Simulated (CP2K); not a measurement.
# CHAgOS (Ag(CO)(SH)) at GFN2-xTB

What is the energy change on altering one bond length of CHAgOS (Ag(CO)(SH)) at GFN2-xTB? 

Program for the calculation: CP2K 2026.2.

1 further run of the same task is left out (it didn't finish).

## 1. Starting point

CHAgOS has 5 atoms, charge 0, and is taken as a singlet. As SMILES, `[O+]#[C-]->[Ag][SH]`. The shape comes from GFN2-xTB, which is rough for such elements, and wasn't checked as a minimum. This is one conformer, not always the lowest.

Bond lengths: Ag1–C2 1.984 Å, C2–O3 1.137 Å, Ag1–S4 2.306 Å, S4–H5 1.328 Å. Angles: Ag1–C2–O3 142.4°, C2–Ag1–S4 162.8°, Ag1–S4–H5 98.2°.

## 2. Energy and forces at GFN2-xTB

Contents of job.inp:

```
&GLOBAL
 PROJECT job
 RUN_TYPE ENERGY_FORCE
 PRINT_LEVEL MEDIUM
&END GLOBAL

&FORCE_EVAL
 METHOD QUICKSTEP
 &DFT
  # Quickstep
  &QS
   METHOD XTB
   EPS_DEFAULT 1.0E-10
   &XTB
    GFN_TYPE TBLITE
    &TBLITE
     METHOD GFN2
    &END TBLITE
    CHECK_ATOMIC_CHARGES F
   &END XTB
  &END QS
  &POISSON
   PERIODIC NONE
   POISSON_SOLVER ANALYTIC
  &END POISSON
  &SCF
   SCF_GUESS ATOMIC
   EPS_SCF 1.0E-06
   MAX_SCF 150
   ADDED_MOS 4
   &DIAGONALIZATION
    ALGORITHM STANDARD
   &END DIAGONALIZATION
   &MIXING
    METHOD DIRECT_P_MIXING
    ALPHA 0.4
   &END MIXING
   &SMEAR ON
    METHOD FERMI_DIRAC
    ELECTRONIC_TEMPERATURE [K] 300
   &END SMEAR
  &END SCF
  &PRINT
   &MOMENTS
    PERIODIC F
    REFERENCE COM
    MAX_MOMENT 1
   &END MOMENTS
   &MO ON
    ENERGIES T
    OCCUPATION_NUMBERS T
    NDIGITS 6
    &EACH
     QS_SCF 0
    &END EACH
    ADD_LAST NUMERIC
   &END MO
   &HIRSHFELD OFF
   &END HIRSHFELD
  &END PRINT
 &END DFT
 &SUBSYS
  # vacuum box
  &CELL
   ABC 9.5 8.8 13
   PERIODIC NONE
  &END CELL
  &COORD
   Ag     0.616560     0.300350    -0.041180
   C      0.357490     0.214570     1.923810
   O     -0.369060    -0.143000     2.722490
   S      0.306070     0.078740    -2.314960
   H     -0.911060    -0.450660    -2.290150
  &END COORD
  &TOPOLOGY
   &CENTER_COORDINATES
   &END CENTER_COORDINATES
  &END TOPOLOGY
 &END SUBSYS
 # extra output
 &PRINT
  &FORCES ON
  &END FORCES
 &END PRINT
&END FORCE_EVAL
```

On the command line:

```bash
$ OMP_NUM_THREADS=1 cp2k.psmp -i job.inp > job.out 2>&1
```

The log of the run:

```text
CP2K| version string:                                       CP2K version 2026.2
[...]
 GLOBAL| Method name                                                        CP2K
[...]
 GLOBAL| Run type                                                   ENERGY_FORCE
[...]
                             - Atoms:                                          5
[...]
                             - Spherical basis functions:                     27
[...]
 Number of electrons:                                                         28
[...]
  *** SCF run converged in    24 steps ***
[...]
  Fermi energy:                                                -0.34522106742556
[...]
 TB_DIPOLE| Moment [Debye]         -0.48548901      -0.08318737       3.13844605
 TB_DIPOLE| Derivative [a.u.]       0.00000000       0.00000000       0.00000000
[...]
 ENERGY| Total FORCE_EVAL ( QS ) energy [hartree]            -13.822224772718290
 FORCES| Atomic forces [hartree/bohr]
 FORCES|   Atom     x               y               z               |f|
 FORCES|      1  6.80420528E-05  1.13860521E-04  1.35211346E-03   1.35860397E-03
 FORCES|      2  1.60954747E-03  5.62994841E-04 -2.38850870E-03   2.93471976E-03
 FORCES|      3 -1.53558476E-03 -5.99499749E-04  1.48749403E-03   2.22037362E-03
 FORCES|      4 -5.69001082E-04 -1.76679165E-04 -4.84268937E-04   7.67785232E-04
 FORCES|      5  4.26996318E-04  9.93235523E-05  3.31701394E-05   4.39649043E-04
 FORCES| Sum    -9.44882193E-17  1.03121179E-16 -1.38235777E-16
 FORCES| Total atomic force                                       1.96649768E-16
[...]
```

Wall time 1 s (1 thread of Intel Xeon Platinum 8488C (Sapphire Rapids), shared host); peak memory 0.19 GiB.

## 3. The distorted shape

Contents of qs.inp:

```
&FORCE_EVAL
    METHOD QUICKSTEP
    &DFT
        ! Quickstep
        &QS
            METHOD XTB
            EPS_DEFAULT 1.0E-10
            &XTB
                GFN_TYPE TBLITE
                &TBLITE
                    METHOD GFN2
                &END TBLITE
                CHECK_ATOMIC_CHARGES F
            &END XTB
        &END QS
        ! cluster boundary conditions
        &POISSON
            PERIODIC NONE
            POISSON_SOLVER ANALYTIC
        &END POISSON
        ! SCF settings
        &SCF
            SCF_GUESS ATOMIC
            EPS_SCF 1.0E-06
            MAX_SCF 150
            ADDED_MOS 4
            &DIAGONALIZATION
                ALGORITHM STANDARD
            &END DIAGONALIZATION
            &MIXING
                METHOD DIRECT_P_MIXING
                ALPHA 0.4
            &END MIXING
            &SMEAR ON
                METHOD FERMI_DIRAC
                ELECTRONIC_TEMPERATURE [K] 300
            &END SMEAR
        &END SCF
        ! extra output
        &PRINT
            &MOMENTS
                PERIODIC F
                REFERENCE COM
                MAX_MOMENT 1
            &END MOMENTS
            &MO ON
                ENERGIES T
                OCCUPATION_NUMBERS T
                NDIGITS 6
                &EACH
                    QS_SCF 0
                &END EACH
                ADD_LAST NUMERIC
            &END MO
            &HIRSHFELD OFF
            &END HIRSHFELD
        &END PRINT
    &END DFT
    &SUBSYS
        &CELL
            ABC 9.5 8.8 13.4
            PERIODIC NONE
        &END CELL
        &COORD
            Ag     0.668371     0.317505    -0.434158
            C      0.357490     0.214570     1.923810
            O     -0.369060    -0.143000     2.722490
            S      0.357881     0.095895    -2.707938
            H     -0.859249    -0.433505    -2.683128
        &END COORD
        &TOPOLOGY
            &CENTER_COORDINATES
            &END CENTER_COORDINATES
        &END TOPOLOGY
    &END SUBSYS
    ! extra output
    &PRINT
        &FORCES ON
        &END FORCES
    &END PRINT
&END FORCE_EVAL
&GLOBAL
    PROJECT qs
    RUN_TYPE ENERGY_FORCE
    PRINT_LEVEL MEDIUM
&END GLOBAL
```

On the command line:

```bash
$ OMP_NUM_THREADS=1 cp2k.psmp -i qs.inp -o qs.out
```

The log of the run:

```text
CP2K| version string:                                       CP2K version 2026.2
[...]
 GLOBAL| Method name                                                        CP2K
[...]
 GLOBAL| Run type                                                   ENERGY_FORCE
[...]
                             - Atoms:                                          5
[...]
                             - Spherical basis functions:                     27
[...]
 Number of electrons:                                                         28
[...]
  *** SCF run converged in    26 steps ***
[...]
  Fermi energy:                                                -0.35132682649442
[...]
 TB_DIPOLE| Moment [Debye]         -0.79608764      -0.24030703       3.21221548
 TB_DIPOLE| Derivative [a.u.]       0.00000000       0.00000000       0.00000000
[...]
 ENERGY| Total FORCE_EVAL ( QS ) energy [hartree]            -13.809035174813957
 FORCES| Atomic forces [hartree/bohr]
 FORCES|   Atom     x               y               z               |f|
 FORCES|      1 -1.73723292E-03 -3.03654163E-04  2.08523987E-02   2.09268420E-02
 FORCES|      2 -1.12673794E-02 -6.09134389E-03 -4.74650331E-03   1.36597073E-02
 FORCES|      3  1.33263046E-02  6.64832982E-03 -1.42480485E-02   2.06106179E-02
 FORCES|      4 -7.72846423E-04 -4.33862749E-04 -2.34491511E-03   2.50682176E-03
 FORCES|      5  4.51154198E-04  1.80530980E-04  4.87068187E-04   6.88016688E-04
 FORCES| Sum    -6.41847686E-17  1.24141149E-17  3.31820075E-16
 FORCES| Total atomic force                                       3.38198694E-16
[...]
```

It took 1.1 s on 1 thread of Intel Xeon Platinum 8488C (Sapphire Rapids), shared host; peak memory 0.19 GiB.

## 4. Results

Level: GFN2-xTB.

```
                                                          quantity         value
                                         first shape: total energy  -13.82222 Eh
            first shape: dipole moment (from atomic charges alone)        3.18 D
                                          first shape: HOMO energy     -10.18 eV
                                          first shape: LUMO energy      -8.60 eV
                                        first shape: HOMO–LUMO gap       1.58 eV
                             first shape: largest force on an atom    0.151 eV/Å
                                     distorted shape: total energy  -13.80904 Eh
        distorted shape: dipole moment (from atomic charges alone)        3.32 D
                                      distorted shape: HOMO energy     -10.15 eV
                                      distorted shape: LUMO energy      -8.97 eV
                                    distorted shape: HOMO–LUMO gap       1.18 eV
                         distorted shape: largest force on an atom    1.076 eV/Å
energy change with the Ag1–C2 bond stretched from 1.984 to 2.381 Å      0.359 eV
```

**Reading.** With the Ag1–C2 bond stretched from 1.984 to 2.381 Å the energy rises by 0.36 eV (34.6 kJ/mol). The first shape isn't relaxed at this level, so the change isn't measured from a minimum. The dipole (first shape) comes from point charges on the atoms alone, without atomic dipoles, so it is partial. The dipole (distorted shape) comes from point charges on the atoms alone, without atomic dipoles, so it is partial.
